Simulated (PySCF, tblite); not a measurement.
# CH3AlBrO2S−: diradical character, part 3 of 4

tblite 0.8.0 and PySCF 2.14.0. Atoms count from 0. The steps go on from the part before.

## Step 15: Diradical character: HF/def2-SVP, geometry of multiplicity 1

Job settings and geometry (Å):

```
{"job": {"kind": "bs", "xc": "HF", "basis": "def2-SVP", "rks": true, "grid": 1}, "charge": -1, "high_spin_multiplicity": 3}
Al     1.565953     2.105393     0.112288
Br     2.725561     0.278414    -1.019255
S     -0.425868     0.698201     0.506722
C     -0.418665    -0.995353    -0.154251
O     -1.578627     1.341286    -0.196723
O     -0.558284     0.497807     1.983257
H     -1.396730    -1.396352     0.149237
H      0.406100    -1.564533     0.292943
H     -0.319742    -0.964863    -1.246918
```

Method: HF/def2-SVP high-spin, broken-symmetry and restricted single points, gas phase.

Log:

```text
high-spin state, multiplicity 3
final grid: 86456 points
cycle   1  E = -3400.2633359598  dE = -6.526e-02  |g| = 6.839e-01  |ddm| = 2.507e+00
cycle   2  E = -3400.3876937485  dE = -1.244e-01  |g| = 5.210e-01  |ddm| = 1.133e+00
cycle   3  E = -3400.5008054635  dE = -1.131e-01  |g| = 6.560e-02  |ddm| = 5.077e-01
cycle   4  E = -3400.5097775401  dE = -8.972e-03  |g| = 2.785e-02  |ddm| = 2.165e-01
cycle   5  E = -3400.5121762969  dE = -2.399e-03  |g| = 1.610e-02  |ddm| = 1.143e-01
cycle   6  E = -3400.5130419855  dE = -8.657e-04  |g| = 9.037e-03  |ddm| = 7.369e-02
cycle   7  E = -3400.5133752278  dE = -3.332e-04  |g| = 4.811e-03  |ddm| = 5.336e-02
cycle   8  E = -3400.5134764483  dE = -1.012e-04  |g| = 1.932e-03  |ddm| = 3.629e-02
cycle   9  E = -3400.5134874257  dE = -1.098e-05  |g| = 1.007e-03  |ddm| = 1.111e-02
cycle  10  E = -3400.5134891970  dE = -1.771e-06  |g| = 4.449e-04  |ddm| = 3.843e-03
cycle  11  E = -3400.5134897127  dE = -5.157e-07  |g| = 1.968e-04  |ddm| = 2.294e-03
cycle  12  E = -3400.5134898276  dE = -1.148e-07  |g| = 9.410e-05  |ddm| = 1.090e-03
cycle  13  E = -3400.5134898526  dE = -2.502e-08  |g| = 4.838e-05  |ddm| = 5.120e-04
cycle  14  E = -3400.5134898577  dE = -5.106e-09  |g| = 2.171e-05  |ddm| = 2.183e-04
converged SCF energy = -3400.5134898577

broken-symmetry state, M_S = 0, start: spins of the second site flipped
final grid: 42960 points
cycle   1  E = -3400.5398789410  dE = -4.252e-02  |g| = 5.719e-02  |ddm| = 3.994e-01
cycle   2  E = -3400.5526453899  dE = -1.277e-02  |g| = 3.554e-02  |ddm| = 2.054e-01
cycle   3  E = -3400.5614012476  dE = -8.756e-03  |g| = 1.706e-02  |ddm| = 2.637e-01
cycle   4  E = -3400.5634107189  dE = -2.009e-03  |g| = 1.027e-02  |ddm| = 1.231e-01
cycle   5  E = -3400.5643574230  dE = -9.467e-04  |g| = 5.595e-03  |ddm| = 1.118e-01
cycle   6  E = -3400.5646035124  dE = -2.461e-04  |g| = 2.797e-03  |ddm| = 5.500e-02
cycle   7  E = -3400.5647174021  dE = -1.139e-04  |g| = 1.255e-03  |ddm| = 4.754e-02
cycle   8  E = -3400.5647539390  dE = -3.654e-05  |g| = 6.685e-04  |ddm| = 2.985e-02
cycle   9  E = -3400.5647684127  dE = -1.447e-05  |g| = 3.356e-04  |ddm| = 2.248e-02
cycle  10  E = -3400.5647726892  dE = -4.276e-06  |g| = 1.805e-04  |ddm| = 1.321e-02
cycle  11  E = -3400.5647741947  dE = -1.506e-06  |g| = 7.177e-05  |ddm| = 1.070e-02
cycle  12  E = -3400.5647743480  dE = -1.533e-07  |g| = 3.712e-05  |ddm| = 3.818e-03
cycle  13  E = -3400.5647743567  dE = -8.685e-09  |g| = 2.083e-05  |ddm| = 7.343e-04
converged SCF energy = -3400.5647743567

<S^2> high spin = 2.0033, broken symmetry = 0.0786
E(HS) - E(BS) = 11255.65 cm-1
J_noodleman = -11255.65 cm-1
J_unprojected = -5627.82 cm-1
J_yamaguchi = -5848.13 cm-1

restricted closed-shell singlet
final grid: 42960 points
cycle   1  E = -3400.5641117740  dE = -6.975e-03  |g| = 2.576e-02  |ddm| = 3.042e-01
cycle   2  E = -3400.5645872674  dE = -4.755e-04  |g| = 8.735e-03  |ddm| = 6.719e-02
cycle   3  E = -3400.5646562660  dE = -6.900e-05  |g| = 3.322e-03  |ddm| = 2.844e-02
cycle   4  E = -3400.5646639634  dE = -7.697e-06  |g| = 1.028e-03  |ddm| = 9.029e-03
cycle   5  E = -3400.5646649062  dE = -9.428e-07  |g| = 4.086e-04  |ddm| = 3.562e-03
cycle   6  E = -3400.5646650430  dE = -1.368e-07  |g| = 1.533e-04  |ddm| = 1.568e-03
cycle   7  E = -3400.5646650564  dE = -1.341e-08  |g| = 5.995e-05  |ddm| = 4.637e-04
cycle   8  E = -3400.5646650592  dE = -2.752e-09  |g| = 1.866e-05  |ddm| = 2.213e-04
converged SCF energy = -3400.5646650592
```

Run time: 6.2 s. Hardware: 1 thread of Intel Xeon Platinum 8259CL at 2.50GHz, shared host.

J and the spin gap of this run are not to be taken as properties: the broken-symmetry state has ⟨S²⟩ 0.08 where antiparallel sites give about 1.0, so the electrons meant to stay apart are largely paired.

Key values:

| quantity | value |
| --- | --- |
| closed shell less high spin | -32.1 kcal/mol |

## Step 16: Diradical character: B3LYP/def2-SVP, geometry of multiplicity 1

The job, as its differences from that of step 15:

```diff
@@ -1,2 +1,2 @@
-{"job": {"kind": "bs", "xc": "HF", "basis": "def2-SVP", "rks": true, "grid": 1}, "charge": -1, "high_spin_multiplicity": 3}
+{"job": {"kind": "bs", "xc": "B3LYP", "basis": "def2-SVP", "rks": true, "grid": 1}, "charge": -1, "high_spin_multiplicity": 3}
 Al     1.565953     2.105393     0.112288
```

Method: B3LYP/def2-SVP high-spin, broken-symmetry and restricted single points, gas phase.

Log:

```text
high-spin state, multiplicity 3
final grid: 42960 points
cycle   1  E = -3404.5193426705  dE = -3.749e-02  |g| = 1.459e-01  |ddm| = 6.951e-01
cycle   2  E = -3404.5064841002  dE =  1.286e-02  |g| = 2.282e-01  |ddm| = 3.722e-01
cycle   3  E = -3404.5279053363  dE = -2.142e-02  |g| = 3.957e-02  |ddm| = 2.464e-01
cycle   4  E = -3404.5284563082  dE = -5.510e-04  |g| = 6.626e-03  |ddm| = 4.827e-02
cycle   5  E = -3404.5285229148  dE = -6.661e-05  |g| = 4.995e-03  |ddm| = 3.208e-02
cycle   6  E = -3404.5285532135  dE = -3.030e-05  |g| = 1.655e-03  |ddm| = 1.912e-02
cycle   7  E = -3404.5285569473  dE = -3.734e-06  |g| = 1.453e-03  |ddm| = 8.725e-03
cycle   8  E = -3404.5285581930  dE = -1.246e-06  |g| = 5.847e-04  |ddm| = 3.775e-03
cycle   9  E = -3404.5285584088  dE = -2.158e-07  |g| = 1.778e-04  |ddm| = 1.753e-03
cycle  10  E = -3404.5285584283  dE = -1.950e-08  |g| = 6.161e-05  |ddm| = 3.351e-04
cycle  11  E = -3404.5285584312  dE = -2.950e-09  |g| = 1.731e-05  |ddm| = 1.317e-04
converged SCF energy = -3404.5285584312

broken-symmetry state, M_S = 0, start: spins of the second site flipped
final grid: 42960 points
cycle   1  E = -3404.5927908843  dE = -7.085e-02  |g| = 5.094e-02  |ddm| = 8.978e-01
cycle   2  E = -3404.6007310438  dE = -7.940e-03  |g| = 3.842e-02  |ddm| = 2.877e-01
cycle   3  E = -3404.6029418064  dE = -2.211e-03  |g| = 1.739e-02  |ddm| = 1.061e-01
cycle   4  E = -3404.6047165537  dE = -1.775e-03  |g| = 9.913e-03  |ddm| = 1.270e-01
cycle   5  E = -3404.6054165987  dE = -7.000e-04  |g| = 8.838e-03  |ddm| = 9.962e-02
cycle   6  E = -3404.6055872441  dE = -1.706e-04  |g| = 4.364e-03  |ddm| = 5.247e-02
cycle   7  E = -3404.6056125343  dE = -2.529e-05  |g| = 1.337e-03  |ddm| = 1.921e-02
cycle   8  E = -3404.6056149252  dE = -2.391e-06  |g| = 6.089e-04  |ddm| = 6.123e-03
cycle   9  E = -3404.6056151604  dE = -2.352e-07  |g| = 3.250e-04  |ddm| = 1.347e-03
cycle  10  E = -3404.6056152212  dE = -6.081e-08  |g| = 1.382e-04  |ddm| = 6.547e-04
cycle  11  E = -3404.6056152340  dE = -1.285e-08  |g| = 4.752e-05  |ddm| = 2.894e-04
cycle  12  E = -3404.6056152376  dE = -3.563e-09  |g| = 1.617e-05  |ddm| = 2.414e-04
converged SCF energy = -3404.6056152376

<S^2> high spin = 2.0028, broken symmetry = 0.0000
E(HS) - E(BS) = 16912.01 cm-1
J_noodleman = -16912.01 cm-1
J_unprojected = -8456.01 cm-1
J_yamaguchi = -8444.03 cm-1

restricted closed-shell singlet
final grid: 42960 points
cycle   1  E = -3404.6046258819  dE = -3.056e-03  |g| = 5.838e-02  |ddm| = 3.966e-01
cycle   2  E = -3404.6045605163  dE =  6.537e-05  |g| = 6.353e-02  |ddm| = 1.958e-01
cycle   3  E = -3404.6055796399  dE = -1.019e-03  |g| = 1.336e-02  |ddm| = 1.027e-01
cycle   4  E = -3404.6056121376  dE = -3.250e-05  |g| = 3.459e-03  |ddm| = 1.602e-02
cycle   5  E = -3404.6056150432  dE = -2.906e-06  |g| = 9.074e-04  |ddm| = 6.216e-03
cycle   6  E = -3404.6056152030  dE = -1.598e-07  |g| = 4.039e-04  |ddm| = 1.223e-03
cycle   7  E = -3404.6056152342  dE = -3.120e-08  |g| = 1.243e-04  |ddm| = 5.353e-04
cycle   8  E = -3404.6056152375  dE = -3.267e-09  |g| = 4.105e-05  |ddm| = 1.827e-04
converged SCF energy = -3404.6056152375
```

Wall time 21 s (1 thread of Intel Xeon Platinum 8259CL at 2.50GHz, shared host).

The broken-symmetry state collapsed to a closed shell, so its J has no meaning.

Key values:

| quantity | value |
| --- | --- |
| closed shell less high spin | -48.4 kcal/mol |

## Step 17: Diradical character: M06-2X/def2-SVP, geometry of multiplicity 1

The job, as its differences from that of step 16:

```diff
@@ -1,2 +1,2 @@
-{"job": {"kind": "bs", "xc": "B3LYP", "basis": "def2-SVP", "rks": true, "grid": 1}, "charge": -1, "high_spin_multiplicity": 3}
+{"job": {"kind": "bs", "xc": "M06-2X", "basis": "def2-SVP", "rks": true, "grid": 2}, "charge": -1, "high_spin_multiplicity": 3}
 Al     1.565953     2.105393     0.112288
```

Level: M06-2X/def2-SVP high-spin, broken-symmetry and restricted single points, gas phase.

Log:

```text
high-spin state, multiplicity 3
final grid: 86456 points
cycle   1  E = -3404.3012170862  dE =  7.396e-02  |g| = 2.715e-01  |ddm| = 1.076e+00
cycle   2  E = -3404.3213473000  dE = -2.013e-02  |g| = 3.818e-01  |ddm| = 1.164e+00
cycle   3  E = -3404.3971942496  dE = -7.585e-02  |g| = 6.117e-02  |ddm| = 5.006e-01
cycle   4  E = -3404.4028385797  dE = -5.644e-03  |g| = 3.841e-02  |ddm| = 2.123e-01
cycle   5  E = -3404.4044419255  dE = -1.603e-03  |g| = 1.828e-02  |ddm| = 9.500e-02
cycle   6  E = -3404.4050372220  dE = -5.953e-04  |g| = 7.111e-03  |ddm| = 7.195e-02
cycle   7  E = -3404.4051566174  dE = -1.194e-04  |g| = 4.169e-03  |ddm| = 3.824e-02
cycle   8  E = -3404.4051937290  dE = -3.711e-05  |g| = 2.008e-03  |ddm| = 2.246e-02
cycle   9  E = -3404.4051991856  dE = -5.457e-06  |g| = 9.374e-04  |ddm| = 9.277e-03
cycle  10  E = -3404.4052000661  dE = -8.806e-07  |g| = 3.893e-04  |ddm| = 2.975e-03
cycle  11  E = -3404.4052002275  dE = -1.613e-07  |g| = 8.799e-05  |ddm| = 1.346e-03
cycle  12  E = -3404.4052002430  dE = -1.554e-08  |g| = 3.383e-05  |ddm| = 5.029e-04
cycle  13  E = -3404.4052002445  dE = -1.419e-09  |g| = 1.733e-05  |ddm| = 1.231e-04
converged SCF energy = -3404.4052002445

broken-symmetry state, M_S = 0, start: spins of the second site flipped
final grid: 86456 points
cycle   1  E = -3404.4541347062  dE = -5.723e-02  |g| = 5.350e-02  |ddm| = 6.532e-01
cycle   2  E = -3404.4676932507  dE = -1.356e-02  |g| = 3.112e-02  |ddm| = 3.308e-01
cycle   3  E = -3404.4735495301  dE = -5.856e-03  |g| = 2.336e-02  |ddm| = 1.847e-01
cycle   4  E = -3404.4776743977  dE = -4.125e-03  |g| = 1.352e-02  |ddm| = 1.977e-01
cycle   5  E = -3404.4792929711  dE = -1.619e-03  |g| = 7.363e-03  |ddm| = 1.336e-01
cycle   6  E = -3404.4797454829  dE = -4.525e-04  |g| = 4.204e-03  |ddm| = 7.461e-02
cycle   7  E = -3404.4798413024  dE = -9.582e-05  |g| = 2.239e-03  |ddm| = 3.660e-02
cycle   8  E = -3404.4798544933  dE = -1.319e-05  |g| = 1.238e-03  |ddm| = 1.409e-02
cycle   9  E = -3404.4798561142  dE = -1.621e-06  |g| = 3.504e-04  |ddm| = 4.115e-03
cycle  10  E = -3404.4798563126  dE = -1.984e-07  |g| = 1.760e-04  |ddm| = 1.449e-03
cycle  11  E = -3404.4798563489  dE = -3.632e-08  |g| = 9.132e-05  |ddm| = 5.437e-04
cycle  12  E = -3404.4798563582  dE = -9.351e-09  |g| = 4.279e-05  |ddm| = 2.827e-04
converged SCF energy = -3404.4798563582

<S^2> high spin = 2.0036, broken symmetry = 0.0000
E(HS) - E(BS) = 16385.12 cm-1
J_noodleman = -16385.12 cm-1
J_unprojected = -8192.56 cm-1
J_yamaguchi = -8177.71 cm-1

restricted closed-shell singlet
final grid: 86456 points
cycle   1  E = -3404.4795183986  dE = -6.085e-03  |g| = 3.081e-02  |ddm| = 4.238e-01
cycle   2  E = -3404.4797800876  dE = -2.617e-04  |g| = 1.635e-02  |ddm| = 8.352e-02
cycle   3  E = -3404.4798509586  dE = -7.087e-05  |g| = 4.762e-03  |ddm| = 2.728e-02
cycle   4  E = -3404.4798552540  dE = -4.295e-06  |g| = 1.950e-03  |ddm| = 6.881e-03
cycle   5  E = -3404.4798562102  dE = -9.562e-07  |g| = 6.709e-04  |ddm| = 2.666e-03
cycle   6  E = -3404.4798563480  dE = -1.378e-07  |g| = 1.565e-04  |ddm| = 1.366e-03
cycle   7  E = -3404.4798563599  dE = -1.187e-08  |g| = 5.540e-05  |ddm| = 4.476e-04
cycle   8  E = -3404.4798563608  dE = -8.490e-10  |g| = 2.956e-05  |ddm| = 1.096e-04
converged SCF energy = -3404.4798563608
```

Wall time 53 s (1 thread of Intel Xeon Platinum 8259CL at 2.50GHz, shared host).

The broken-symmetry state collapsed to a closed shell, so its J has no meaning.

In short:

| quantity | value |
| --- | --- |
| closed shell less high spin | -46.8 kcal/mol |

## Step 18: Diradical character: CASSCF and SC-NEVPT2/def2-SVP, X2C (2,2) in n-hexane, geometry of multiplicity 1

The job, as its differences from that of step 17:

```diff
@@ -1,2 +1,2 @@
-{"job": {"kind": "bs", "xc": "M06-2X", "basis": "def2-SVP", "rks": true, "grid": 2}, "charge": -1, "high_spin_multiplicity": 3}
+{"job": {"kind": "cas", "basis": "def2-SVP", "active": "natural", "max": 8, "solvent": "n-hexane", "x2c": true}, "charge": -1, "high_spin_multiplicity": 3}
 Al     1.565953     2.105393     0.112288
```

With the program's defaults for keys left out, this is: CASSCF and SC-NEVPT2/def2-SVP spin states, scalar X2C, IEF-PCM n-hexane.

Log:

```text
start orbitals: natural orbitals of the high-spin HF determinant (converged)
active space: 2 electrons in 2 orbitals, 44 closed; orbitals optimised for multiplicities 3 1
macro   0  E = -3426.7353668153  dE =  0.000e+00  |g| = 9.578e-02
macro   1  E = -3426.7377150737  dE = -2.348e-03  |g| = 2.867e-02
macro   2  E = -3426.7380247345  dE = -3.097e-04  |g| = 8.930e-03
macro   3  E = -3426.7380431752  dE = -1.844e-05  |g| = 3.775e-03
macro   4  E = -3426.7380474792  dE = -4.304e-06  |g| = 1.458e-03
macro   5  E = -3426.7380477448  dE = -2.656e-07  |g| = 6.133e-04
macro   6  E = -3426.7380477861  dE = -4.123e-08  |g| = 2.521e-04
CASSCF converged, mean energy = -3426.7380477861
2S+1 = 3  root 0  E(CAS) = -3426.70627271  E(NEVPT2) = -3427.62595195  occupations 1.000 1.000
2S+1 = 1  root 0  E(CAS) = -3426.76982286  E(NEVPT2) = -3427.69760258  occupations 1.909 0.091
2S+1 = 1  root 1  E(CAS) = -3426.58240651  E(NEVPT2) = -3427.55251885  occupations 1.006 0.994
2S+1 = 1  root 2  E(CAS) = -3426.47253979  E(NEVPT2) = -3427.43844691  occupations 1.909 0.091
D(spin-spin) = -0.1575 cm-1, E/D = 0.068
D(spin-orbit) = -0.0218 cm-1, D(total) = -0.1466 cm-1, E/D = 0.046
```

Wall time 11 s (1 thread of Intel Xeon Platinum 8259CL at 2.50GHz, shared host).

The solvent's field is frozen at that of the high-spin determinant; only differences between these total energies have meaning.

In short:

| quantity | value |
| --- | --- |
| low less high spin (NEVPT2) | -45.0 kcal/mol |
| diradical index y0 | 0.09 |
| zero-field D | -0.147 cm⁻¹ |

## Step 19: Diradical character: HF/def2-SVP, X2C, geometry of multiplicity 1

The job, as its differences from that of step 18:

```diff
@@ -1,2 +1,2 @@
-{"job": {"kind": "cas", "basis": "def2-SVP", "active": "natural", "max": 8, "solvent": "n-hexane", "x2c": true}, "charge": -1, "high_spin_multiplicity": 3}
+{"job": {"kind": "bs", "xc": "HF", "basis": "def2-SVP", "rks": true, "grid": 1, "x2c": true}, "charge": -1, "high_spin_multiplicity": 3}
 Al     1.565953     2.105393     0.112288
```

With the program's defaults for keys left out, this is: HF/def2-SVP high-spin, broken-symmetry and restricted single points, scalar X2C, gas phase.

Log:

```text
high-spin state, multiplicity 3
final grid: 42960 points
cycle   1  E = -3426.4146876703  dE = -7.870e-02  |g| = 6.928e-01  |ddm| = 2.479e+00
cycle   2  E = -3426.5414484935  dE = -1.268e-01  |g| = 5.267e-01  |ddm| = 1.146e+00
cycle   3  E = -3426.6559745645  dE = -1.145e-01  |g| = 6.675e-02  |ddm| = 5.114e-01
cycle   4  E = -3426.6649839779  dE = -9.009e-03  |g| = 3.033e-02  |ddm| = 2.139e-01
cycle   5  E = -3426.6674581945  dE = -2.474e-03  |g| = 1.723e-02  |ddm| = 1.102e-01
cycle   6  E = -3426.6685535749  dE = -1.095e-03  |g| = 9.328e-03  |ddm| = 8.644e-02
cycle   7  E = -3426.6689223221  dE = -3.687e-04  |g| = 4.993e-03  |ddm| = 5.648e-02
cycle   8  E = -3426.6690323828  dE = -1.101e-04  |g| = 2.054e-03  |ddm| = 3.791e-02
cycle   9  E = -3426.6690446244  dE = -1.224e-05  |g| = 1.053e-03  |ddm| = 1.165e-02
cycle  10  E = -3426.6690466556  dE = -2.031e-06  |g| = 4.661e-04  |ddm| = 4.173e-03
cycle  11  E = -3426.6690472120  dE = -5.564e-07  |g| = 2.150e-04  |ddm| = 2.345e-03
cycle  12  E = -3426.6690473450  dE = -1.330e-07  |g| = 1.030e-04  |ddm| = 1.167e-03
cycle  13  E = -3426.6690473751  dE = -3.007e-08  |g| = 5.063e-05  |ddm| = 5.571e-04
cycle  14  E = -3426.6690473815  dE = -6.399e-09  |g| = 2.228e-05  |ddm| = 2.548e-04
converged SCF energy = -3426.6690473815

broken-symmetry state, M_S = 0, start: spins of the second site flipped
final grid: 42960 points
cycle   1  E = -3426.6959518143  dE = -4.297e-02  |g| = 5.751e-02  |ddm| = 3.998e-01
cycle   2  E = -3426.7088609347  dE = -1.291e-02  |g| = 3.577e-02  |ddm| = 2.057e-01
cycle   3  E = -3426.7177346897  dE = -8.874e-03  |g| = 1.724e-02  |ddm| = 2.648e-01
cycle   4  E = -3426.7197829804  dE = -2.048e-03  |g| = 1.043e-02  |ddm| = 1.240e-01
cycle   5  E = -3426.7207613588  dE = -9.784e-04  |g| = 5.712e-03  |ddm| = 1.135e-01
cycle   6  E = -3426.7210214991  dE = -2.601e-04  |g| = 2.875e-03  |ddm| = 5.656e-02
cycle   7  E = -3426.7211450876  dE = -1.236e-04  |g| = 1.303e-03  |ddm| = 4.975e-02
cycle   8  E = -3426.7211866221  dE = -4.153e-05  |g| = 6.976e-04  |ddm| = 3.239e-02
cycle   9  E = -3426.7212033874  dE = -1.677e-05  |g| = 3.647e-04  |ddm| = 2.442e-02
cycle  10  E = -3426.7212087640  dE = -5.377e-06  |g| = 2.058e-04  |ddm| = 1.492e-02
cycle  11  E = -3426.7212109339  dE = -2.170e-06  |g| = 8.844e-05  |ddm| = 1.292e-02
cycle  12  E = -3426.7212112432  dE = -3.093e-07  |g| = 4.517e-05  |ddm| = 5.631e-03
cycle  13  E = -3426.7212112650  dE = -2.180e-08  |g| = 2.603e-05  |ddm| = 1.269e-03
cycle  14  E = -3426.7212112690  dE = -3.959e-09  |g| = 1.089e-05  |ddm| = 4.006e-04
converged SCF energy = -3426.7212112690

<S^2> high spin = 2.0033, broken symmetry = 0.0663
E(HS) - E(BS) = 11448.65 cm-1
J_noodleman = -11448.65 cm-1
J_unprojected = -5724.32 cm-1
J_yamaguchi = -5910.29 cm-1

restricted closed-shell singlet
final grid: 42960 points
cycle   1  E = -3426.7205781040  dE = -6.947e-03  |g| = 2.571e-02  |ddm| = 3.016e-01
cycle   2  E = -3426.7210554043  dE = -4.773e-04  |g| = 8.735e-03  |ddm| = 6.717e-02
cycle   3  E = -3426.7211254479  dE = -7.004e-05  |g| = 3.263e-03  |ddm| = 2.873e-02
cycle   4  E = -3426.7211331369  dE = -7.689e-06  |g| = 1.012e-03  |ddm| = 9.066e-03
cycle   5  E = -3426.7211340747  dE = -9.378e-07  |g| = 3.969e-04  |ddm| = 3.562e-03
cycle   6  E = -3426.7211342045  dE = -1.298e-07  |g| = 1.476e-04  |ddm| = 1.529e-03
cycle   7  E = -3426.7211342169  dE = -1.241e-08  |g| = 5.931e-05  |ddm| = 4.434e-04
cycle   8  E = -3426.7211342195  dE = -2.612e-09  |g| = 1.836e-05  |ddm| = 2.124e-04
converged SCF energy = -3426.7211342195
```

Run time: 11 s. Hardware: 1 thread of Intel Xeon Platinum 8259CL at 2.50GHz, shared host.

J and the spin gap of this run are not to be taken as properties: the broken-symmetry state has ⟨S²⟩ 0.07 where antiparallel sites give about 1.0, so the electrons meant to stay apart are largely paired.

From this job:

| quantity | value |
| --- | --- |
| closed shell less high spin | -32.7 kcal/mol |

(Continued in part 4 of 4.)
